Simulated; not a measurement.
# Be11N8: the cost of one run

Computed with an electronic-structure code (DFT PBEsol, scalar-relativistic, plane waves, PAW, unless a step's input says otherwise).

## Step 1: Starting point

The structure is trigonal, space group R3m (No. 160). Conventional cell: a = 5.670 Å, b = 5.670 Å, c = 14.557 Å, α = 90.00°, β = 90.00°, γ = 120.00°. Be (site symmetry m) has 4 N at 1.65 to 2.19 Å as nearest neighbours. Be (site symmetry 3m) has 4 N at 1.65 to 1.84 Å as nearest neighbours. Be (site symmetry m) is surrounded by 4 N at 1.65 to 1.84 Å. Be (site symmetry 3m) has 4 N at 1.68 to 1.77 Å as nearest neighbours. Around Be (site symmetry m) lie 4 N at 1.68 to 1.77 Å. N (site symmetry 3m) has 5 Be at 1.65 to 1.68 Å as nearest neighbours. N (site symmetry m) has 4 Be at 1.65 to 1.68 Å as nearest neighbours. N (site symmetry 3m) has 6 Be at 1.77 to 1.84 Å as nearest neighbours. Only part of the 9 independent sites is listed.

The cell carries a charge of -2 e.

As a file:

```xyz
19
Lattice="2.8351 4.9105 0.0000 5.6702 0.0000 0.0000 2.8351 1.6368 -4.8523" Properties=species:S:1:pos:R:3 pbc="T T T"
Be    5.6702    4.9105   -2.0538
Be    7.0877    2.4553   -2.0538
Be    4.2526    2.4553   -2.0538
Be    2.8351    1.6368   -0.2284
Be    5.6702    1.6368   -0.2284
Be    4.2526    4.0921   -0.2284
Be    7.0877    4.0921   -0.2284
Be    2.8351    1.6368   -3.5583
Be    5.6702    1.6368   -3.5583
Be    4.2526    4.0921   -3.5583
Be    7.0877    4.0921   -3.5583
N     2.8351    1.6368   -1.8801
N     5.6702    1.6368   -1.8801
N     4.2526    4.0921   -1.8801
N     7.0877    4.0921   -1.8801
N     8.5053    4.9105   -4.2439
N     5.6702    4.9105   -4.2439
N     7.0877    2.4553   -4.2439
N     4.2526    2.4553   -4.2439
```

It goes back to an entry of the Materials Project.

It is built from the cell relaxed beforehand with the same method (6.76 Å³/atom).

## Step 2: The vacancy and the jump

The supercell lacks one Be atom, at fractional position (0.859, 0.859, 0.423), and holds 19 atoms and a charge of -2 e on a uniform background. Atom 10 (Be), 2.22 Å away, is to jump into the empty site. The cell is fixed.

## Step 3: Relaxing around the vacancy

input.yaml

```yaml
crystal:
  lattice:
    - [2.8350939188, 4.9105267116, 0.0]
    - [5.6701878377, 0.0, 0.0]
    - [2.8350939188, 1.6368422372, -4.8523466857]
  atoms:
    - { symbol: Be, position: [0.8589144703, 0.3589144703, 0.4232565891] }
    - { symbol: Be, position: [0.3589144703, 0.8589144703, 0.4232565891] }
    - { symbol: Be, position: [0.3589144703, 0.3589144703, 0.4232565891] }
    - { symbol: Be, position: [0.3176456067, 0.3176456067, 0.0470631799] }
    - { symbol: Be, position: [0.3176456067, 0.8176456067, 0.0470631799] }
    - { symbol: Be, position: [0.8176456067, 0.3176456067, 0.0470631799] }
    - { symbol: Be, position: [0.8176456067, 0.8176456067, 0.0470631799] }
    - { symbol: Be, position: [0.0888922082, 0.0888922082, 0.7333233753] }
    - { symbol: Be, position: [0.0888922082, 0.5888922082, 0.7333233753] }
    - { symbol: Be, position: [0.5888922082, 0.0888922082, 0.7333233753] }
    - { symbol: Be, position: [0.5888922082, 0.5888922082, 0.7333233753] }
    - { symbol: "N", position: [0.2041812697, 0.2041812697, 0.387456191] }
    - { symbol: "N", position: [0.2041812697, 0.7041812697, 0.387456191] }
    - { symbol: "N", position: [0.7041812697, 0.2041812697, 0.387456191] }
    - { symbol: "N", position: [0.7041812697, 0.7041812697, 0.387456191] }
    - { symbol: "N", position: [0.7084664451, 0.7084664451, 0.8746006647] }
    - { symbol: "N", position: [0.7084664451, 0.2084664451, 0.8746006647] }
    - { symbol: "N", position: [0.2084664451, 0.7084664451, 0.8746006647] }
    - { symbol: "N", position: [0.2084664451, 0.2084664451, 0.8746006647] }
total_charge: -2
basis:
  ecutwfc: 420
kpoints:
  mp_grid: { grid: [6, 6, 4] }
hamiltonian:
  xc: pbesol
scf:
  occupations: { method: gaussian, width: 0.05 }
output:
  forces: true
  stress: true
  eigenvalues: true
  write_density: true
  write_potential: true
  elf: true
  volumetric_format: npy
relax:
  adjacent_minimum: "off"
  f_tol: 0.02
  max_steps: 50
```

The run is started by

```
$ dft run input.yaml --threads 4 --pin off --max-ram 9216MiB --backend cpu --events-out ev --progress --plain --runs-dir out
```

**Question.** How long does this run take on 4 threads of Arm Neoverse N1, shared host, and how much memory does it need?

About 2.2 min, with a peak of 0.64 GiB.
